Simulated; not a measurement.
# Mn3Sn: a trial structure relaxed, part 2 of 2

Where does Mn3Sn go from the start given, A15 type (Pm-3n, No. 223)?

DFT r2SCAN, scalar-relativistic, plane waves, PAW. The steps go on from the part before.

### Step 4. The relaxation

File input.yaml:

```yaml
crystal:
  lattice:
    - [5.1243005139, 0.0, 0.0]
    - [0.0, 5.1243005139, 0.0]
    - [0.0, 0.0, 5.1243005139]
  atoms:
    - { symbol: Mn, position: [0.0, 0.5, 0.25], spin: 4.1 }
    - { symbol: Mn, position: [0.0, 0.5, 0.75], spin: 4.1 }
    - { symbol: Mn, position: [0.25, 0.0, 0.5], spin: 4.1 }
    - { symbol: Mn, position: [0.75, 0.0, 0.5], spin: 4.1 }
    - { symbol: Mn, position: [0.5, 0.75, 0.0], spin: 4.1 }
    - { symbol: Mn, position: [0.5, 0.25, 0.0], spin: 4.1 }
    - { symbol: Sn, position: [0.0, 0.0, 0.0], spin: -0.19 }
    - { symbol: Sn, position: [0.5, 0.5, 0.5], spin: -0.19 }
basis:
  ecutwfc: 500
kpoints:
  mp_grid: { grid: [8, 8, 8] }
hamiltonian:
  xc: r2scan
scf:
  occupations: { method: gaussian, width: 0.1 }
output:
  forces: true
  stress: true
  eigenvalues: true
  populations: true
magnetization:
  spin_polarized: true
relax:
  adjacent_minimum: "off"
  f_tol: 0.01
  max_steps: 80
  cell: { stress_tol: 0.05 }
```

Command:

```bash
$ dft run input.yaml --threads 1 --pin off --max-ram 3072MiB --backend cpu --events-out ev --progress --plain --runs-dir out
```

What it wrote:

```text
Warning: RAYON_NUM_THREADS=1 ignored (pool sized by the plan → 1); use --threads N
Engine: dft, aarch64-unknown-linux-gnu
Pseudopotentials: kind: paw
Pseudopotential: Mn, paw, valence charge 15, recommended cutoff 500 eV (meta_gga), Mn.paw
Pseudopotential: Sn, paw, valence charge 14, recommended cutoff 500 eV (meta_gga), Sn.paw
Functional definition: r2SCAN
  parameter k0 = 0.174
  parameter k1 = 0.065
  parameter a1 = 4.9479
  exchange = r2scan_x(k0 = k0, k1 = k1, a1 = a1)
  correlation = r2scan_c
Crystal: 8 atoms, lattice volume = 134.556 Å³
Basis set: ecut = 500 eV, 3407 PW (Γ), exchange–correlation on 160×160×160 points (64 copies of the dense FFT grid, shifted against one another)
Bands: 86, of which v1, the nominal top of the filled ones, is band 59 counted from 1 (58 counted from 0)
Symmetry: 48 space group operations
Space group: Pm-3n (ITA 223), of the structure as read, at distance tolerance 5.1e-5 Å
Magnetic group: BNS 223.104 (UNI 1606), of the structure as read, at distance tolerance 5.1e-5 Å
k-points: 35 of 512
Non-local potential: Mn, projectors of the file, l = 0: 3, l = 1: 2, l = 2: 3, l = 3: 1
Non-local potential: Sn, projectors of the file, l = 0: 2, l = 1: 2, l = 2: 2, l = 3: 2
PAW form: soft (Blöchl's): semilocal exchange-correlation on the pseudo side does not see the compensation charge
PAW frozen core: Mn, regenerated for the run's functional (the file was generated under x = pbe(κ = 0.804, μ = 0.2195149727645171), c = pbe(β = 0.06672455060314922))
PAW frozen core: Sn, regenerated for the run's functional (the file was generated under x = pbe(κ = 0.804, μ = 0.2195149727645171), c = pbe(β = 0.06672455060314922))
PAW one-centre angular grid: Mn, 590 points (default); XC on 160 Gauss nodes
PAW one-centre angular grid: Sn, 590 points (default); XC on 249 of its mesh's 2787 points in the sphere
Initial density: superposition of atomic densities (chi_scale 0.1, normalization cell)
Starting moments: Σ|m| = 24.98 μB on 8 of 8 sites
Initial wavefunctions: pseudopotential atomic-orbital guess
Functional: x = r2scan, c = r2scan; τ floored in thin density (d = 2e-4 eV/Å³)
iter 1 solved again at ethr=8.28e-4 eV; its pass at ethr=3.10e-3 eV (dr2=9.77e-1 eV) is discarded
SCF iter   1: F=—  HF=-35497.073462 eV  |F-HF|=—  |Δ(HF+E_count)|=         —  Δρ=1.73e-2 (↑1.61e-2 ↓1.73e-2)  dr2=1.14e0  dr2_τ=2.16e-2  dr2_m=1.38e-1  M=22.914 μB ∫|m|=23.820 μB  β_m=1.00  ethr=8.28e-4  ⟨swp⟩=3.2  Hψ=33080  notcnv=0
Mixer restart at iter 1: flushing history
eigensolver tolerance schedule calibrated: the retry pair's looser diagonalisation under-reported the residual by θ = 0.14 (0.25/decade); ethr = c·dr2/N_el runs at the constant in force after the calibration composes with the one it found (an armed cap, an earlier calibration), c = 1.6e-2
preconditioner: auto → Kerker (q_TF=auto, 2.669 Å⁻¹)  [metal: Δε(μ)=0.004 eV  Ē_g=13.133 eV  σ=0.100 eV  W_gap=0.03  n_scr=32 (ndim 8)  ℏωp=26.8 eV  f_vac=0.000  D(μ)=6.31/eV (n_scr^D=56)]
spin=Collinear: Kerker preconditioning applied to the charge; magnetization (m = ρ↑ − ρ↓) channel mixes plain (no charge-response kernel on spin).
SCF iter   2: F=—  HF=-35498.584700 eV  |F-HF|=—  |Δ(HF+E_count)|=    1.51e0  Δρ=1.30e-2 (↑1.30e-2 ↓1.11e-2)  dr2=7.62e-1  dr2_τ=3.64e-3  dr2_m=2.29e-2  M=22.725 μB ∫|m|=24.118 μB  β_m=1.00  ethr=1.56e-4  ⟨swp⟩=3.8  Hψ=14411  notcnv=0  defer=421  κ⁻¹=1.0e0(r=1)
SCF iter   3: F=—  HF=-35500.181591 eV  |F-HF|=—  |Δ(HF+E_count)|=    1.60e0  Δρ=9.72e-3 (↑7.96e-3 ↓9.72e-3)  dr2=4.74e-1  dr2_τ=2.85e-3  dr2_m=2.43e-3  M=22.648 μB ∫|m|=24.226 μB  β_m=1.00  ethr=1.04e-4  ⟨swp⟩=2.5  Hψ=10980  notcnv=0  defer=718  κ⁻¹=1.4e-1(r=2)
SCF iter   4: F=—  HF=-35501.151840 eV  |F-HF|=—  |Δ(HF+E_count)|=   9.70e-1  Δρ=4.13e-3 (↑3.85e-3 ↓4.13e-3)  dr2=1.32e-1  dr2_τ=7.36e-4  dr2_m=3.00e-4  M=22.625 μB ∫|m|=24.157 μB  β_m=1.00  ethr=6.48e-5  ⟨swp⟩=2.1  Hψ=11364  notcnv=0  defer=711  κ⁻¹=8.2e-2(r=3)
SCF iter   5: F=—  HF=-35501.058122 eV  |F-HF|=—  |Δ(HF+E_count)|=         —  Δρ=2.66e-3 (↑2.55e-3 ↓2.66e-3)  dr2=2.37e-2  dr2_τ=4.36e-4  dr2_m=1.03e-4  M=22.621 μB ∫|m|=24.077 μB  β_m=1.00  ethr=1.80e-5  ⟨swp⟩=2.1  Hψ=11803  notcnv=0  defer=720
Mixer restart at iter 5: flushing history
SCF iter   6: F=—  HF=-35501.099896 eV  |F-HF|=—  |Δ(HF+E_count)|=   4.18e-2  Δρ=2.05e-3 (↑2.04e-3 ↓2.05e-3)  dr2=1.33e-2  dr2_τ=2.50e-4  dr2_m=1.22e-5  M=22.622 μB ∫|m|=24.092 μB  β_m=1.00  ethr=3.24e-6  ⟨swp⟩=2.0  Hψ=10905  notcnv=0  defer=720  κ⁻¹=1.0e0(r=1)
SCF iter   7: F=—  HF=-35501.159058 eV  |F-HF|=—  |Δ(HF+E_count)|=   5.92e-2  Δρ=1.18e-3 (↑1.11e-3 ↓1.18e-3)  dr2=4.12e-3  dr2_τ=7.29e-5  dr2_m=1.68e-5  M=22.630 μB ∫|m|=24.128 μB  β_m=1.00  ethr=1.81e-6  ⟨swp⟩=2.0  Hψ=11319  notcnv=0  defer=720  κ⁻¹=6.3e-3(r=2)
SCF iter   8: F=—  HF=-35501.164217 eV  |F-HF|=—  |Δ(HF+E_count)|=   5.16e-3  Δρ=7.26e-4 (↑5.12e-4 ↓7.26e-4)  dr2=1.32e-3  dr2_τ=3.06e-5  dr2_m=2.64e-5  M=22.640 μB ∫|m|=24.139 μB  β_m=1.00  ethr=5.63e-7  ⟨swp⟩=2.0  Hψ=9118  notcnv=0  defer=720  κ⁻¹=3.7e-3(r=3)
SCF iter   9: F=—  HF=-35501.168139 eV  |F-HF|=—  |Δ(HF+E_count)|=   3.92e-3  Δρ=2.07e-4 (↑2.07e-4 ↓2.03e-4)  dr2=2.61e-4  dr2_τ=6.16e-7  dr2_m=5.85e-7  M=22.648 μB ∫|m|=24.156 μB  β_m=1.00  ethr=1.80e-7  ⟨swp⟩=2.0  Hψ=9967  notcnv=0  defer=720  κ⁻¹=8.3e-4(r=4)
SCF iter  10: F=—  HF=-35501.168373 eV  |F-HF|=—  |Δ(HF+E_count)|=   2.34e-4  Δρ=1.43e-4 (↑1.29e-4 ↓1.43e-4)  dr2=1.05e-4  dr2_τ=3.55e-7  dr2_m=1.07e-7  M=22.650 μB ∫|m|=24.159 μB  β_m=1.00  ethr=3.56e-8  ⟨swp⟩=2.0  Hψ=10171  notcnv=0  defer=720  κ⁻¹=7.9e-4(r=5)
SCF iter  11: F=—  HF=-35501.168432 eV  |F-HF|=—  |Δ(HF+E_count)|=   5.98e-5  Δρ=8.33e-5 (↑8.33e-5 ↓7.35e-5)  dr2=1.82e-5  dr2_τ=2.38e-7  dr2_m=6.45e-7  M=22.651 μB ∫|m|=24.163 μB  β_m=1.00  ethr=1.43e-8  ⟨swp⟩=2.3  Hψ=10274  notcnv=0  defer=720  κ⁻¹=1.2e-4(r=6)
SCF iter  12: F=—  HF=-35501.168466 eV  |F-HF|=—  |Δ(HF+E_count)|=   3.35e-5  Δρ=2.03e-5 (↑1.80e-5 ↓2.03e-5)  dr2=1.18e-6  dr2_τ=2.00e-8  dr2_m=3.74e-8  M=22.651 μB ∫|m|=24.163 μB  β_m=1.00  ethr=2.49e-9  ⟨swp⟩=2.1  Hψ=10208  notcnv=0  defer=720  κ⁻¹=2.2e-5(r=7)
SCF iter  13: F=—  HF=-35501.168469 eV  |F-HF|=—  |Δ(HF+E_count)|=   2.97e-6  Δρ=1.38e-5 (↑1.38e-5 ↓1.04e-5)  dr2=2.83e-7  dr2_τ=5.47e-9  dr2_m=1.65e-8  M=22.651 μB ∫|m|=24.163 μB  β_m=1.00  ethr=1.61e-10  ⟨swp⟩=2.4  Hψ=10313  notcnv=0  defer=720  κ⁻¹=5.8e-6(r=8)
SCF iter  14: F=—  HF=-35501.168471 eV  |F-HF|=—  |Δ(HF+E_count)|=   2.51e-6  Δρ=7.30e-6 (↑7.01e-6 ↓7.30e-6)  dr2=9.22e-8  dr2_τ=2.29e-9  dr2_m=2.35e-9  M=22.652 μB ∫|m|=24.163 μB  β_m=1.00  ethr=3.87e-11  ⟨swp⟩=2.2  Hψ=10232  notcnv=0  defer=720  κ⁻¹=1.2e-6(r=8)
SCF iter  15: F=—  HF=-35501.168474 eV  |F-HF|=—  |Δ(HF+E_count)|=   2.17e-6  Δρ=2.61e-6 (↑2.59e-6 ↓2.61e-6)  dr2=1.16e-8  dr2_τ=1.52e-10  dr2_m=8.09e-10  M=22.652 μB ∫|m|=24.163 μB  β_m=1.00  ethr=1.26e-11  ⟨swp⟩=3.0  Hψ=11054  notcnv=0  defer=720  κ⁻¹=4.0e-6(r=8)
SCF iter  16: F=-35501.168474 eV  HF=-35501.168474 eV  |F-HF|=8.83e-9  |Δ(HF+E_count)|=   3.94e-7  Δρ=2.28e-6 (↑1.60e-6 ↓2.28e-6)  dr2=1.43e-8  dr2_τ=8.33e-11  dr2_m=3.09e-10  M=22.651 μB ∫|m|=24.163 μB  ethr=1.58e-12  ⟨swp⟩=8.3  Hψ=29191  notcnv=0
SCF 1 converged in 16 iterations: F = -35501.168474 eV  dr2 = 1.43e-8
relax step   1: F+E_penalty+E_count = -35501.16847391 eV  Δ(F+E_penalty+E_count) = +0.000e0 eV  max|allowed force component| = 1.031e-17 eV/Å  Δτ_max = 0.0000 Å  P = +0.175 GPa  Ω = 134.556 Å³  (16 SCF iters, dr2 threshold 1.00e-7 eV, accepted)
[... 17 lines left out ...]
relax step   2: F+E_penalty+E_count = -35501.16836384 eV  Δ(F+E_penalty+E_count) = +1.101e-4 eV  max|allowed force component| = 1.712e-17 eV/Å  Δτ_max = 0.0000 Å  P = -0.096 GPa  Ω = 134.944 Å³  energy of the carried Pulay correction = -2.045e-4 eV  (9 SCF iters, dr2 threshold 7.67e-8 eV, accepted)
[... 14 lines left out ...]
relax step   3: F+E_penalty+E_count = -35501.16847773 eV  Δ(F+E_penalty+E_count) = -1.139e-4 eV  max|allowed force component| = 1.590e-17 eV/Å  Δτ_max = 0.0000 Å  P = -0.001 GPa  Ω = 134.806 Å³  energy of the carried Pulay correction = -1.321e-4 eV  (9 SCF iters, dr2 threshold 2.30e-8 eV, accepted)
[... 16 lines left out ...]
relax step   4: F+E_penalty+E_count = -35501.16858923 eV  Δ(F+E_penalty+E_count) = -1.115e-4 eV  max|allowed force component| = 1.518e-17 eV/Å  Δτ_max = 0.0000 Å  P = +0.000 GPa  Ω = 134.806 Å³  stress off target by 3.02e-4 GPa  SCF on the basis re-selected at this cell (its energy is not comparable with the rows above)  (11 SCF iters)
basis re-selected at this cell: Δ(F+E_penalty+E_count) = -1.115e-4 eV, ΔP = +0.001 GPa vs the last step (what re-selecting the basis moved, of the pressure what is left beyond the Pulay correction that the steps carried, after the strain that the cell walked since its last selection, with what the two solves' SCF thresholds leave and, on support functions, any second-order correction that the steps lacked; it is no measure of the basis error at this ecutwfc). This SCF's stress stands 3.02e-4 GPa from its target on what of the cell is left free (relax.cell.stress_tol is 5.00e-2 GPa) and its largest allowed force component is 1.52e-17 eV/Å (relax.f_tol is 1.00e-2 eV/Å): within both
an SCF from ferrimagnetic starting moments (-4.10, 4.10, 4.10, 4.10, 4.10, 4.10, -0.19, -0.19 Bohr magnetons, atom by atom) was not made, so that it is not known whether that order lies lower: the deck asks for what bars it, or types moments that do (magnetization.spin_polarized, in the input reference, names some of the keys), or the run goes by scf.lower_state_search: light, the default, which as a rule tries one only behind a close that has lost an order of both signs, or on which an open d or half-filled 4f shell of a PAW file has lost a moment that was set nearer to Hund's than to what is left; or, under a Hubbard U, one that names an f shell that the input leaves bare beside given moments, or a larger moment for a shell of low spin that is given one. standard, with a start from the atoms, tries one behind each close (in a relaxation, ahead of its steps or at their end). To set out from that order, type those moments (crystal.atoms[].spin; where shells were raised to Hund's moment, beside crystal.symmetry.detect: false) under scf.lower_state_search: light. The bands of the close that named these starting moments, or of the one ahead of a search that led to it (under cold or Methfessel-Paxton smearing those of the Gaussian ahead of it) read a cost of +166.29 meV for the turn to them, carried on from a small turn (+166.29 by the pairs of d shells alone)
SCF converged after 11 iterations
Stability not checked: this state was not tested for a lower state beside it, because the mixer in use, unlike msr1, does not test its closes by its own steps (another_mixer; see scf.mixing.algorithm and scf.lower_state_search)
Magnetization: 22.6603 μB (70.3302 up, 47.6698 down)
Absolute magnetization: 24.1984 μB (∫|ρ↑−ρ↓|, with the PAW one-centre terms)
Spin contamination: 0.8079 ħ² per cell (⟨S²⟩ above its minimum at these occupations)
Per-site moments (μB) at R_I (Å): [(3.7350496551552044, 1.0575412719520247), (3.735049655155204, 1.0575412719520247), (3.7350496551551986, 1.0575412719520247), (3.7350496551551995, 1.0575412719520247), (3.7350496551552004, 1.0575412719520247), (3.7350496551552013, 1.0575412719520247), (-0.16993905948248314, 1.1823670865481595), (-0.16993905948248045, 1.1823670865481595)]
Free energy (F): -35501.168589 eV
Harris-Foulkes:  -35501.168589 eV  (|F-HF|=1.46e-11)
Internal energy: -35501.142827 eV  (E = F + TS)
E sigma→0 (E₀):  -35501.155708 eV
Entropy (-TS):   -0.025762 eV (-3.220 meV/atom)
Fermi energy:    14.303284 eV
--- Per-component energies (eV) ---
  E_band       = -1691.710410
  E_kinetic    = 2187.405788
  E_local      = -13284.079597  (includes V_loc(G=0)·N_el)
  E_nonlocal   = 1442.281568
  E_hartree    = 5862.798628
  E_xc         = -1396.687267
  E_vxc        = -1162.564640  (∫ρ·V_xc dr)
  E_paw        = -16220.798169  (= ΣΔE_a)
  E_vpaw       = -2679.145137  (= ΣTr[D̂ρ^β])
  E_aug_tail   = -0.000028  (compensation charges beyond the density's cutoff)
  E_vtau       = 78.794640  (kinetic-family band-sum trace: ∫τ·v_τ [+ j·A + Jᵃ·Aᵃ] dr)
  E_ewald      = -14091.836131
  E_core_change = -0.227619  (= ΣΔE_core)
  E_smearing   = -0.025762  (= −TS)
  E_closure    = -0.000000  (closes the sum)
  Σ components = -35501.168589   (vs F -35501.168589, Δ=0.00e0)
--- Forces (eV/Å), atoms counted from 1 ---
  atom   1  Mn    -0.00000000    -0.00000000    -0.00000000
  atom   2  Mn     0.00000000     0.00000000     0.00000000
  atom   3  Mn    -0.00000000     0.00000000     0.00000000
  atom   4  Mn     0.00000000     0.00000000    -0.00000000
  atom   5  Mn     0.00000000    -0.00000000     0.00000000
  atom   6  Mn    -0.00000000     0.00000000    -0.00000000
  atom   7  Sn    -0.00000000    -0.00000000     0.00000000
  atom   8  Sn    -0.00000000    -0.00000000    -0.00000000
  max |Σ_I F_I| component: 8.10e-18 eV/Å
--- Stress (GPa, compression-positive) ---
        0.000302      -0.000000       0.000000
       -0.000000       0.000302      -0.000000
        0.000000      -0.000000       0.000302
  P = ⅓ Tr σ = 0.0003 GPa (0.003 kbar)
--- Band table (eV; the first three rows and the last of 70) ---
  k-point 0 ↑: bands = ["-70.4142", "-70.4079", "-70.4079", "-70.3767", "-70.3767", "-70.3767", "-37.9575", "-37.9575", "-37.9575", "-37.9502", "-37.9502", "-37.9345", "-37.9186", "-37.9186", "-37.9186", "-37.9152", "-37.9152", "-37.9152", "-37.9038", "-37.9038", "-37.9038", "-37.6639", "-37.6639", "-37.6639", "-7.7318", "-7.7318", "-7.7234", "-7.7234", "-7.7176", "-7.7176", "-7.7176", "-7.7027", "-7.7027", "-7.7027", "3.6656", "6.2133", "9.4345", "9.4345", "9.4345", "9.5739", "9.5739", "9.8174", "9.8174", "9.8174", "9.9741", "10.4215", "10.4215", "10.4215", "10.4489", "10.8434", "10.8434", "10.8434", "11.1305", "11.1305", "11.8366", "11.8366", "11.8366", "11.9848", "11.9848", "12.3276", "12.3276", "12.3276", "12.3424", "12.3424", "12.3424", "13.2934", "13.5159", "13.5159", "13.5159", "13.6728", "13.6728", "16.2690", "16.8475", "16.8475", "16.8475", "18.6331", "18.6331", "18.9153", "18.9153", "18.9153", "20.7759", "20.7759", "20.7759", "22.8525", "23.2160", "23.2160"]
[... 3 lines left out ...]
--- Relaxed structure (3 steps of the walk, 3 accepted, 1 SCFs on fresh bases) ---
  F+E_penalty+E_count = -35501.16858923 eV   max|allowed force component| = 1.518e-17 eV/Å   (the final SCF, on the basis selected at the relaxed cell)
  cell:  # Å, volume = 134.8063 Å³
    - [5.127472833706786, 2.5679065925163148e-34, -4.81482486096809e-35]
    - [2.246918268451775e-34, 5.127472833706786, -1.6049416203226967e-35]
    - [-4.81482486096809e-35, -1.6049416203226967e-35, 5.127472833706786]
  atoms:
    - { symbol: Mn, position: [1.3775998087913602e-35, 0.5, 0.25] }
    - { symbol: Mn, position: [3.393838250077472e-35, 0.5, 0.75] }
    - { symbol: Mn, position: [0.25, -4.7322877978729854e-35, 0.5] }
    - { symbol: Mn, position: [0.75, -3.4256478371366848e-37, 0.5] }
    - { symbol: Mn, position: [0.5, 0.75, -6.312979585580302e-36] }
    - { symbol: Mn, position: [0.5, 0.25, 2.3000778335060015e-36] }
    - { symbol: Sn, position: [-2.2633744638223955e-35, 1.37515291747912e-35, -1.2234456561202136e-36] }
    - { symbol: Sn, position: [0.5, 0.5, 0.5] }
--- Löwdin populations: 8 sites ---
  site symbol       q [e]    m [muB]
     0     Mn     14.4154     3.9450
     1     Mn     14.4154     3.9450
     2     Mn     14.4154     3.9450
     3     Mn     14.4154     3.9450
     4     Mn     14.4154     3.9450
     5     Mn     14.4154     3.9450
     6     Sn     15.0662    -0.3558
     7     Sn     15.0662    -0.3558
  spilling = 0.011656 (of n_electrons = 118.000000)
```

Wall time 9.4 min (1 thread of Arm Neoverse V2, shared host); peak memory 1.2 GiB.

Step by step:

| step | energy from step 1 (eV/cell) | largest force component (eV/Å) | pressure (GPa) | volume (Å³) |
| --- | --- | --- | --- | --- |
| 1 | 0.0000 | 0.0000 | 0.18 | 134.56 |
| 2 | 0.0001 | 0.0000 | -0.10 | 134.94 |
| 3 | 0.0000 | 0.0000 | 0.00 | 134.81 |
| 4 | -0.0001 | 0.0000 | 0.00 | 134.81 |

Step 1 is the start. Step 4 repeats the geometry before it on a plane-wave basis chosen anew for that cell, so its energy need not be comparable with the rows above.

|  | before | after | change |
| --- | --- | --- | --- |
| a (Å) | 5.124 | 5.127 | +0.1 % |
| b (Å) | 5.124 | 5.127 | +0.1 % |
| c (Å) | 5.124 | 5.127 | +0.1 % |
| volume (Å³/atom) | 16.82 | 16.85 | +0.2 % |
| shortest distance (Å) | 2.562 | 2.564 | +0.1 % |
| space group (0.01 Å) | Pm-3n | Pm-3n | same |

The run keeps the 48 symmetry operations of the start, so it could not have lowered the symmetry.

By site:

```tsv
atom	moment in the atom's sphere (μB)	Löwdin electrons
Mn1	3.74	14.42
Mn2	3.74	14.42
Mn3	3.74	14.42
Mn4	3.74	14.42
Mn5	3.74	14.42
Mn6	3.74	14.42
Sn7	-0.17	15.07
Sn8	-0.17	15.07
```

The Löwdin counts miss 1.38 of the 118 electrons, which the atomic orbitals do not span, so they are no charges.

### Step 5. Results

The summary covers parts 1 to 2. Changes of volume or cell count from the first structure of part 1.

Formation energies count from the elements, computed with the same settings in runs not shown here.

```
                          quantity                                                                      value
                              cell  a = 5.127 Å, b = 5.127 Å, c = 5.127 Å, α = 90.00°, β = 90.00°, γ = 90.00°
                       space group                                                            Pm-3n (No. 223)
                            volume                                                              16.85 Å³/atom
                   gap on the mesh                                                               none (metal)
formation energy from the elements                                                             -0.066 eV/atom
                    largest moment                                                                    3.74 μB
```

In words: The space group stayed Pm-3n, and from the first guess the volume went from 14.61 to 16.85 Å³/atom. With -0.07 eV/atom it lies under the elements, which doesn't yet make it stable against other compounds of them. Other magnetic orders or occupations could lie lower; they were not searched in full.
